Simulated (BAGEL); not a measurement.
# B2H2F4 ((F2B-mu-H)2): HF/6-31G(d) (density fitting with qzvpp-jkfit, spherical functions)

Aim: the energy change on altering one bond length of B2H2F4 ((F2B-mu-H)2) at HF/6-31G* (density fitting with qzvpp-jkfit, spherical functions), from 2 runs. 

The results are computed with BAGEL 1.2.2.

1 further run of the same task is left out (set aside as unsound or not needed). Runs told in other sessions of the task aren't counted.

## Step 1: The system as given

B2H2F4: 8 atoms, total charge 0, spin state singlet. The shape is that of a GFN1-xTB optimisation.

Bond lengths: B1–F2 1.333 Å, B1–F3 1.333 Å, B1–B5 1.833 Å, B5–F6 1.333 Å, B5–F7 1.333 Å, B1–H4 1.353 Å, B5–H8 1.354 Å. Some angles: F2–B1–F3 118.7°, F2–B1–B5 120.6°, F3–B1–B5 120.6°, B1–B5–F6 120.6°, B1–B5–F7 120.6°, F6–B5–F7 118.7°, F2–B1–H4 110.4°, F3–B1–H4 110.4°, H4–B1–B5 48.1°, B1–B5–H8 48.1°.

## Step 2: A single-point energy at HF/6-31G(d) (density fitting with qzvpp-jkfit, spherical functions)

Contents of calc.json:

```json
{ "bagel": [

{
  "title": "molecule",
  "basis": "6-31gs.json",
  "df_basis": "qzvpp-jkfit",
  "angstrom": true,
  "geometry": [
    { "atom": "B", "xyz": [   -0.568270,   -0.155940,    0.702050 ] },
    { "atom": "F", "xyz": [   -1.297360,   -1.270580,    0.750940 ] },
    { "atom": "F", "xyz": [   -0.704480,    0.741470,    1.677910 ] },
    { "atom": "H", "xyz": [    0.738370,   -0.454110,    0.513320 ] },
    { "atom": "B", "xyz": [    0.568480,    0.156040,   -0.702050 ] },
    { "atom": "F", "xyz": [    0.704650,   -0.741350,   -1.677960 ] },
    { "atom": "F", "xyz": [    1.297430,    1.270510,   -0.751080 ] },
    { "atom": "H", "xyz": [   -0.738820,    0.453960,   -0.513130 ] }
  ]
},
{ "title": "hf" },
{ "title": "print", "file": "orbitals.molden", "orbitals": true }

]}
```

The basis set 6-31G* is read from a file made from the Basis Set Exchange's data (not shown).

Run with:

```sh
BAGEL_NUM_THREADS=1 BAGEL calc.json > calc.out
```

Log:

```text
* using 1 threads per process

  ===============================================================
  ===============================================================

  *** Geometry ***

  { "atom" : "B", "xyz" : [     -1.073875,     -0.294684,      1.326682 ] },
  { "atom" : "F", "xyz" : [     -2.451655,     -2.401048,      1.419071 ] },
  { "atom" : "F", "xyz" : [     -1.331274,      1.401175,      3.170790 ] },
  { "atom" : "H", "xyz" : [      1.395317,     -0.858144,      0.970034 ] },
  { "atom" : "B", "xyz" : [      1.074272,      0.294873,     -1.326682 ] },
  { "atom" : "F", "xyz" : [      1.331596,     -1.400948,     -3.170885 ] },
  { "atom" : "F", "xyz" : [      2.451787,      2.400916,     -1.419335 ] },
  { "atom" : "H", "xyz" : [     -1.396167,      0.857860,     -0.969675 ] },

  Number of auxiliary basis functions:      494

  Since a DF basis is specified, we compute 2- and 3-index integrals:
    o Being stored without compression. Storage requirement is 0.031 GB

  Number of basis functions:       88
  Number of electrons      :       48

    * METHOD: MOLECULE                             0.26

  *** RHF ***

  === Nuclear Repulsion ===
   224.5177269072

      * DIIS with orbital gradients will be used.

  === RHF iteration (6-31gs.json) ===
      0       -448.15574079          0.02507210           0.08
      1       -448.36217403          0.01578487           0.08
      2       -448.47404780          0.00123507           0.08
      3       -448.47503142          0.00009141           0.08
      4       -448.47503964          0.00001706           0.08
      5       -448.47503992          0.00000452           0.08
      6       -448.47503994          0.00000122           0.08
      7       -448.47503995          0.00000014           0.08
      8       -448.47503995          0.00000005           0.08
      9       -448.47503995          0.00000002           0.08
     10       -448.47503995          0.00000000           0.08
    * SCF iteration converged.

    * Permanent dipole moment:
           (   -0.000852,    -0.000465,     0.000338) a.u.

    * METHOD: HF                                   1.05

    * METHOD: PRINT                                0.02

  ===============================================================
```

It took 1.5 s on 1 thread of Arm Neoverse V1, shared host; peak memory 0.12 GiB.

## Step 3: The distorted shape

Contents of calc.json:

```json
{ "bagel": [

{
  "title": "molecule",
  "basis": "6-31gs.json",
  "df_basis": "qzvpp-jkfit",
  "angstrom": "true",
  "geometry": [
    { "atom": "B", "xyz": [      -1.443002,      -1.493292,       0.760885 ] },
    { "atom": "F", "xyz": [      -2.172092,      -2.607932,       0.809775 ] },
    { "atom": "F", "xyz": [      -1.579212,      -0.595882,       1.736745 ] },
    { "atom": "H", "xyz": [      -0.136362,      -1.791462,       0.572155 ] },
    { "atom": "B", "xyz": [      -0.306252,      -1.181312,      -0.643215 ] },
    { "atom": "F", "xyz": [      -0.170082,      -2.078702,      -1.619125 ] },
    { "atom": "F", "xyz": [       1.297430,       1.270510,      -0.751080 ] },
    { "atom": "H", "xyz": [      -1.613552,      -0.883392,      -0.454295 ] }
  ]
},

{
  "title": "hf"
},

{
  "title": "print",
  "file": "orbitals.molden",
  "orbitals": "true"
}

]}
```

The basis set 6-31G* is read from a file made from the Basis Set Exchange's data (not shown).

Run with:

```sh
BAGEL_NUM_THREADS=1 BAGEL calc.json > calc.out
```

Log:

```text
* using 1 threads per process

  ===============================================================
  ===============================================================

  *** Geometry ***

  { "atom" : "B", "xyz" : [     -2.726879,     -2.821913,      1.437864 ] },
  { "atom" : "F", "xyz" : [     -4.104659,     -4.928277,      1.530253 ] },
  { "atom" : "F", "xyz" : [     -2.984278,     -1.126054,      3.281972 ] },
  { "atom" : "H", "xyz" : [     -0.257687,     -3.385373,      1.081216 ] },
  { "atom" : "B", "xyz" : [     -0.578732,     -2.232356,     -1.215500 ] },
  { "atom" : "F", "xyz" : [     -0.321408,     -3.928177,     -3.059703 ] },
  { "atom" : "F", "xyz" : [      2.451787,      2.400916,     -1.419335 ] },
  { "atom" : "H", "xyz" : [     -3.049171,     -1.669369,     -0.858493 ] },

  Number of auxiliary basis functions:      494

  Since a DF basis is specified, we compute 2- and 3-index integrals:
    o Being stored without compression. Storage requirement is 0.031 GB

  Number of basis functions:       88
  Number of electrons      :       48

    * METHOD: MOLECULE                             0.26

  *** RHF ***

  === Nuclear Repulsion ===
   196.5451747835

      * DIIS with orbital gradients will be used.

  === RHF iteration (6-31gs.json) ===
      0       -447.66840368          0.02793422           0.09
      1       -447.07955754          0.03588482           0.08
      2       -448.09178923          0.00923091           0.08
      3       -448.16094641          0.00238943           0.08
      4       -448.16520074          0.00051682           0.08
      5       -448.16562301          0.00025528           0.08
      6       -448.16572529          0.00016131           0.08
      7       -448.16577568          0.00006197           0.08
      8       -448.16579071          0.00004066           0.08
      9       -448.16579861          0.00002816           0.08
     10       -448.16580490          0.00001353           0.08
     11       -448.16580593          0.00000396           0.08
     12       -448.16580598          0.00000114           0.08
     13       -448.16580599          0.00000043           0.08
     14       -448.16580599          0.00000015           0.08
     15       -448.16580599          0.00000007           0.08
     16       -448.16580599          0.00000004           0.08
     17       -448.16580599          0.00000003           0.08
     18       -448.16580599          0.00000002           0.08
     19       -448.16580599          0.00000001           0.08
    * SCF iteration converged.

    * Permanent dipole moment:
           (    1.647274,     2.274009,    -0.348682) a.u.

    * METHOD: HF                                   1.81

    * METHOD: PRINT                                0.02

  ===============================================================
```

Wall time 2.2 s (1 thread of Arm Neoverse V1, shared host); peak memory 0.12 GiB.

## Step 4: Outcome

Level: HF/6-31G* (density fitting with qzvpp-jkfit, spherical functions).

```
                                                         quantity          value
                                        first shape: total energy  -448.47504 Eh
                                       first shape: dipole moment         0.00 D
                                         first shape: HOMO energy      -14.37 eV
                                         first shape: LUMO energy        4.80 eV
                                       first shape: HOMO–LUMO gap       19.17 eV
                                    distorted shape: total energy  -448.16581 Eh
                                   distorted shape: dipole moment         7.19 D
                                     distorted shape: HOMO energy      -10.35 eV
                                     distorted shape: LUMO energy       -1.83 eV
                                   distorted shape: HOMO–LUMO gap        8.51 eV
energy change with the B5–F7 bond stretched from 1.333 to 2.932 Å       8.415 eV
```

What this shows: With the B5–F7 bond stretched from 1.333 to 2.932 Å the energy rises by 8.41 eV (812 kJ/mol). The first shape isn't relaxed at this level, so the change isn't measured from a minimum. A restricted reference can't describe the breaking bond well at this length.
